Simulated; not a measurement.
# BaBi: one candidate structure

Aim: relax BaBi from this start, cinnabar type (P3_221, No. 154), and see where it ends.

Computed with an electronic-structure code (DFT PBE, scalar-relativistic, plane waves, PAW, unless a step's input says otherwise).

## 1. Starting point

The structure is trigonal, space group P3_221 (No. 154). Conventional cell: a = 4.728 Å, b = 4.728 Å, c = 10.831 Å, α = 90.00°, β = 90.00°, γ = 120.00°. Around Ba (site symmetry 2) lie 2 Bi at 2.70 Å. Around Bi (site symmetry 2) lie 2 Ba at 2.70 Å.

As a file:

```
Ba Bi
1.0
     4.72760    0.00000    0.00000
    -2.36380    4.09422    0.00000
     0.00000    0.00000   10.83071
Ba Bi
3 3
Direct
  0.71980 0.00000 0.66667
  0.00000 0.71980 0.33333
  0.28020 0.28020 0.00000
  0.48890 0.00000 0.16667
  0.00000 0.48890 0.83333
  0.51110 0.51110 0.50000
```

## 2. Probe: one point at the start

input.yaml reads:

```yaml
crystal:
  lattice:
    - [4.7276033375, 0.0, 0.0]
    - [-2.3638016688, 4.0942245893, 0.0]
    - [0.0, 0.0, 10.8307115186]
  atoms:
    - { symbol: Ba, position: [0.7198, 0.0, 0.6666666667] }
    - { symbol: Ba, position: [0.0, 0.7198, 0.3333333333] }
    - { symbol: Ba, position: [0.2802, 0.2802, 0.0] }
    - { symbol: Bi, position: [0.4889, 0.0, 0.1666666667] }
    - { symbol: Bi, position: [0.0, 0.4889, 0.8333333333] }
    - { symbol: Bi, position: [0.5111, 0.5111, 0.5] }
basis:
  ecutwfc: 420
kpoints:
  mp_grid: { grid: [6, 6, 2] }
hamiltonian:
  xc: pbe
scf:
  occupations: { method: gaussian, width: 0.1 }
  lower_state_search: "off"
output:
  forces: true
  stress: true
  eigenvalues: true
```

Started as:

```console
$ dft run input.yaml --threads 1 --pin off --max-ram 2560MiB --backend cpu --events-out ev --progress --plain --runs-dir out
```

Output, shortened:

```text
Warning: RAYON_NUM_THREADS=1 ignored (pool sized by the plan → 1); use --threads N
[...]
Pseudopotentials: kind: paw
Pseudopotential: Ba, paw, valence charge 10, recommended cutoff 420 eV (normal), Ba.paw
Pseudopotential: Bi, paw, valence charge 15, recommended cutoff 420 eV (normal), Bi.paw
Functional definition: PBE
[...]
Crystal: 6 atoms, lattice volume = 209.638 Å³
Basis set: ecut = 420 eV, 4075 PW (Γ), exchange–correlation on 64×64×150 points (8 copies of the dense FFT grid, shifted against one another)
Bands: 45, of which v1, the nominal top of the filled ones, is band 38 counted from 1 (37 counted from 0)
Symmetry: 6 space group operations
Space group: P3221 (ITA 154), of the structure as read, at distance tolerance 5.9e-5 Å
[...]
SCF converged after 7 iterations
Free energy (F): -55034.176975 eV
[...]
E sigma→0 (E₀):  -55034.173953 eV
Entropy (-TS):   -0.006044 eV (-1.007 meV/atom)
Fermi energy:    10.241145 eV
[...]
--- Forces (eV/Å), atoms counted from 1 ---
  atom   1  Ba    -0.92413362    -0.00000000    -0.00000000
  atom   2  Ba     0.46206681    -0.80032319     0.00000000
  atom   3  Ba     0.46206681     0.80032319     0.00000000
  atom   4  Bi     5.63542055     0.00000000     0.00000000
  atom   5  Bi    -2.81771028     4.88041736    -0.00000000
  atom   6  Bi    -2.81771028    -4.88041736    -0.00000000
[...]
--- Stress (GPa, compression-positive) ---
       18.168868       0.000000       0.000000
        0.000000      18.168868       0.000000
        0.000000       0.000000      30.036427
  P = ⅓ Tr σ = 22.1247 GPa (221.247 kbar)
--- Band table (eV; the first three rows and the last of 14) ---
[...]
```

Run time: 9.3 s. Hardware: 1 thread of Arm Neoverse V2, shared host; peak memory 0.41 GiB.

From the probe: pressure 22.1 GPa, largest force 5.64 eV/Å, gap on this mesh none (metal). With stress or forces this large, a rough relaxation on a coarse mesh goes ahead of the careful one.

(Part 1 of 4 ends here.)
